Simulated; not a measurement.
# Na on Sr(110): two geometries relaxed, part 2 of 2

Are the two ends of the hop to the nearest other hollow separate minima, and which lies lower? Each is relaxed from a guess. The slab cell is 2×2, 4 layers thick, and the adsorbate is set down on it by hand.

DFT PBEsol, plane waves, PAW, scalar-relativistic, no spin polarisation.

### Step 5. The log goes on: end point B relaxed

The log, continued:

```text
  E_band       = -3092.274076
  E_kinetic    = 3970.477974
  E_local      = -36072.919933  (includes V_loc(G=0)·N_el)
  E_nonlocal   = 3387.284703
  E_hartree    = 14451.676400
  E_xc         = -2739.537518
  E_vxc        = -2573.455590  (∫ρ·V_xc dr)
  E_paw        = -42566.918243  (= ΣΔE_a)
  E_vpaw       = -707.018137  (= ΣTr[D̂ρ^β])
  E_aug_tail   = -0.000045  (compensation charges beyond the density's cutoff)
  E_ewald      = 2222.130648
  E_core_change = 2.204252  (= ΣΔE_core)
  E_smearing   = -0.101350  (= −TS)
  E_closure    = 0.000000  (closes the sum)
  Σ components = -57345.703112   (vs F -57345.703112, Δ=0.00e0)
--- Forces (eV/Å), atoms counted from 1 ---
  atom   1  Sr    -0.00095077    -0.00486728     0.01149540
  atom   2  Sr    -0.00073190    -0.00627102    -0.01485852
  atom   3  Sr    -0.00127144     0.00053261     0.02608567
  atom   4  Sr    -0.00041265     0.00299317    -0.03094601
  atom   5  Sr     0.00308936    -0.00255055    -0.00594383
  atom   6  Sr     0.00181386    -0.00048994     0.00091917
  atom   7  Sr     0.00016595     0.00088511    -0.00029517
  atom   8  Sr    -0.00042834     0.00000023    -0.00024757
  atom   9  Sr     0.00124243    -0.00233274     0.00119532
  atom  10  Sr    -0.00194658     0.00236836    -0.00041416
  atom  11  Sr     0.00090072     0.00084031    -0.00737424
  atom  12  Sr    -0.00093632    -0.00066696    -0.00164424
  atom  13  Sr    -0.00818026     0.00197718     0.00286721
  atom  14  Sr     0.00767646     0.00202611    -0.00220580
  atom  15  Sr     0.00444753     0.00272588     0.00767455
  atom  16  Sr    -0.00454054     0.00199414     0.00454720
  atom  17  Na     0.00007304     0.00082400     0.00907291
  max |Σ_I F_I| component: 7.21e-5 eV/Å
--- Band table (eV) ---
  k-point 0: bands = ["-51.7467", "-36.1184", "-36.1050", "-36.0757", "-36.0702", "-36.0011", "-35.9985", "-35.9857", "-35.9835", "-35.4325", "-35.4285", "-35.4003", "-35.3913", "-35.3899", "-35.3873", "-35.3863", "-35.2445", "-23.8409", "-23.8287", "-23.8256", "-18.1405", "-18.1220", "-18.1008", "-18.0980", "-18.0945", "-18.0833", "-18.0817", "-18.0669", "-18.0580", "-18.0465", "-18.0259", "-18.0236", "-18.0084", "-18.0062", "-18.0054", "-17.9998", "-17.9973", "-17.9719", "-17.9675", "-17.9649", "-17.9575", "-17.9543", "-17.8946", "-17.8923", "-17.4694", "-17.4673", "-17.4635", "-17.4592", "-17.4500", "-17.4458", "-17.4404", "-17.4348", "-17.4124", "-17.4114", "-17.4043", "-17.3949", "-17.3830", "-17.3743", "-17.3732", "-17.3687", "-17.3574", "-17.3525", "-17.3429", "-17.3242", "-17.3171", "-17.2583", "-17.2337", "-17.2299", "-2.2550", "-1.2600", "-1.0881", "-1.0762", "-0.3548", "-0.3401", "-0.0868", "-0.0706", "0.0374", "0.2563", "0.2730", "0.5212", "0.5615", "0.6945", "0.8254", "1.0198", "1.0393", "1.2140", "1.2388", "1.3168", "1.3217", "1.4270", "1.4360", "1.4767", "1.5031", "1.5295", "1.5618", "1.5621", "1.6896", "1.7846", "1.8218", "1.8727", "1.8984", "1.9003"]
  k-point 1: bands = ["-51.7467", "-36.1181", "-36.1052", "-36.0751", "-36.0708", "-36.0009", "-35.9983", "-35.9859", "-35.9838", "-35.4324", "-35.4284", "-35.4004", "-35.3904", "-35.3891", "-35.3882", "-35.3873", "-35.2445", "-23.8409", "-23.8287", "-23.8256", "-18.1394", "-18.1231", "-18.0965", "-18.0925", "-18.0854", "-18.0831", "-18.0777", "-18.0555", "-18.0490", "-18.0436", "-18.0291", "-18.0245", "-18.0224", "-18.0094", "-18.0075", "-17.9959", "-17.9834", "-17.9811", "-17.9644", "-17.9613", "-17.9552", "-17.9530", "-17.9166", "-17.9144", "-17.4674", "-17.4612", "-17.4529", "-17.4497", "-17.4420", "-17.4398", "-17.4328", "-17.4326", "-17.4138", "-17.4080", "-17.3965", "-17.3955", "-17.3894", "-17.3843", "-17.3769", "-17.3585", "-17.3577", "-17.3565", "-17.3491", "-17.3393", "-17.3379", "-17.2577", "-17.2383", "-17.2330", "-1.9684", "-1.1805", "-0.9948", "-0.8385", "-0.8268", "-0.3114", "-0.2204", "-0.2138", "-0.0649", "-0.0528", "0.2499", "0.6002", "0.6573", "0.7341", "0.9079", "0.9514", "1.0728", "1.3024", "1.3661", "1.4042", "1.4185", "1.4826", "1.5451", "1.5989", "1.6312", "1.6406", "1.6705", "1.6933", "1.7209", "1.7961", "1.8015", "1.8402", "1.8665", "1.8847"]
  k-point 2: bands = ["-51.7467", "-36.1184", "-36.1050", "-36.0757", "-36.0702", "-36.0011", "-35.9985", "-35.9857", "-35.9835", "-35.4325", "-35.4286", "-35.4003", "-35.3912", "-35.3899", "-35.3873", "-35.3863", "-35.2445", "-23.8409", "-23.8287", "-23.8256", "-18.1405", "-18.1220", "-18.1008", "-18.0981", "-18.0944", "-18.0836", "-18.0813", "-18.0669", "-18.0580", "-18.0466", "-18.0259", "-18.0236", "-18.0084", "-18.0062", "-18.0054", "-17.9996", "-17.9974", "-17.9719", "-17.9674", "-17.9649", "-17.9569", "-17.9550", "-17.8946", "-17.8923", "-17.4700", "-17.4675", "-17.4634", "-17.4564", "-17.4551", "-17.4463", "-17.4388", "-17.4376", "-17.4081", "-17.4060", "-17.4031", "-17.3972", "-17.3931", "-17.3758", "-17.3639", "-17.3632", "-17.3589", "-17.3531", "-17.3475", "-17.3247", "-17.3168", "-17.2582", "-17.2339", "-17.2300", "-1.9592", "-1.9244", "-1.0597", "-0.9614", "-0.0293", "0.0707", "0.0826", "0.0833", "0.0874", "0.0918", "0.1145", "0.1382", "0.7287", "0.7409", "0.8098", "0.8194", "0.8600", "1.1600", "1.2394", "1.3370", "1.3402", "1.3486", "1.3560", "1.3578", "1.4769", "1.5202", "1.5307", "1.5583", "1.6839", "1.7533", "1.8272", "1.8624", "1.8714", "1.8970"]
  k-point 3: bands = ["-51.7467", "-36.1181", "-36.1052", "-36.0751", "-36.0708", "-36.0009", "-35.9983", "-35.9859", "-35.9838", "-35.4324", "-35.4284", "-35.4004", "-35.3903", "-35.3891", "-35.3882", "-35.3873", "-35.2445", "-23.8409", "-23.8287", "-23.8256", "-18.1394", "-18.1231", "-18.0965", "-18.0925", "-18.0854", "-18.0830", "-18.0777", "-18.0555", "-18.0491", "-18.0436", "-18.0291", "-18.0245", "-18.0223", "-18.0094", "-18.0075", "-17.9959", "-17.9835", "-17.9811", "-17.9639", "-17.9618", "-17.9552", "-17.9530", "-17.9166", "-17.9144", "-17.4671", "-17.4613", "-17.4498", "-17.4495", "-17.4466", "-17.4379", "-17.4341", "-17.4335", "-17.4109", "-17.4071", "-17.4043", "-17.3927", "-17.3902", "-17.3786", "-17.3723", "-17.3625", "-17.3616", "-17.3545", "-17.3534", "-17.3376", "-17.3363", "-17.2578", "-17.2383", "-17.2329", "-1.6850", "-1.6486", "-0.9504", "-0.9032", "-0.7824", "-0.6881", "-0.0913", "0.0176", "0.2693", "0.3158", "0.3555", "0.4194", "0.7224", "0.7656", "0.8635", "1.0075", "1.0709", "1.1409", "1.1550", "1.2082", "1.3217", "1.3264", "1.3601", "1.4709", "1.6033", "1.6685", "1.7210", "1.7261", "1.7656", "1.7741", "1.8166", "1.8691", "1.9229", "1.9241"]
--- Relaxed structure (12 steps of the walk, 12 accepted, 0 SCFs on fresh bases) ---
  F+E_penalty+E_count = -57345.70311195 eV   max|allowed force component| = 9.073e-3 eV/Å
  atoms:
    - { symbol: Sr, position: [0.25, 0.25000001, 0.05420403] }
    - { symbol: Sr, position: [0.7500000000000001, 0.25000001, 0.05420403] }
    - { symbol: Sr, position: [0.25, 0.75000004, 0.05420403] }
    - { symbol: Sr, position: [0.7500000000000001, 0.75000004, 0.05420403] }
    - { symbol: Sr, position: [-0.0001611509735677053, -0.0008781536229119494, 0.1652475544930849] }
    - { symbol: Sr, position: [0.4998856031667931, -0.0010346943599990404, 0.1650700427700598] }
    - { symbol: Sr, position: [-0.0006357324250643408, 0.4984872544239881, 0.16428205736079368] }
    - { symbol: Sr, position: [0.5005820953924521, 0.49848240468440286, 0.1643428966855981] }
    - { symbol: Sr, position: [0.24993221797373377, 0.2476526033662269, 0.2743348614272734] }
    - { symbol: Sr, position: [0.7499739139855396, 0.24490396035249867, 0.2730625361043846] }
    - { symbol: Sr, position: [0.24993429302594053, 0.7452868273433518, 0.2731293024852419] }
    - { symbol: Sr, position: [0.7499468167261911, 0.7469274813745695, 0.27206768774166373] }
    - { symbol: Sr, position: [0.006448874303810469, -0.009607608629401273, 0.38503882911075693] }
    - { symbol: Sr, position: [0.4934534386247621, -0.009553107345371945, 0.3851928551212008] }
    - { symbol: Sr, position: [0.0009841066120453528, 0.4973831152600675, 0.38359918795949133] }
    - { symbol: Sr, position: [0.49891897673065605, 0.4974876519435546, 0.38379781056653156] }
    - { symbol: Na, position: [0.24987411897253248, 0.7338935955651338, 0.4765302941762717] }
```

Run time: 1.9 min. Hardware: 4 threads of Intel Xeon Platinum 8375C at 2.90GHz (Ice Lake), shared host; peak memory 3.6 GiB.

The steps of the relaxation:

```csv
step,energy from step 1 (eV/cell),largest force component (eV/Å)
1,0.0000,0.2354
2,-0.1209,0.2111
3,-0.2226,0.2384
4,-0.3014,0.2449
5,-0.3710,0.2356
6,-0.4328,0.2120
7,-0.4871,0.1731
8,-0.5251,0.1307
9,-0.5600,0.0692
10,-0.5788,0.0210
11,-0.5788,0.0210
12,-0.5811,0.0091
```

Step 1 is the start. Step 11 solves the same geometry again. 4 atoms are held fixed.

Largest move: Na17, 1.83 Å.

### Step 6. Summary of results

The summary covers parts 1 to 2.

| quantity | value |
| --- | --- |
| end A | 12 moves, 0.570 eV lower |
| end B | 10 moves, 0.581 eV lower |
| largest difference between the ends | 0.19 Å |
| end B relative to end A | +0.001 eV |

**Reading.** Both starts fell into the same minimum (no atom differs by more than 0.19 Å), so from this start no second minimum was found and no band was run; another arrangement could still be one. Equivalent sites exist by translation; this start for end B simply lay in end A's basin.
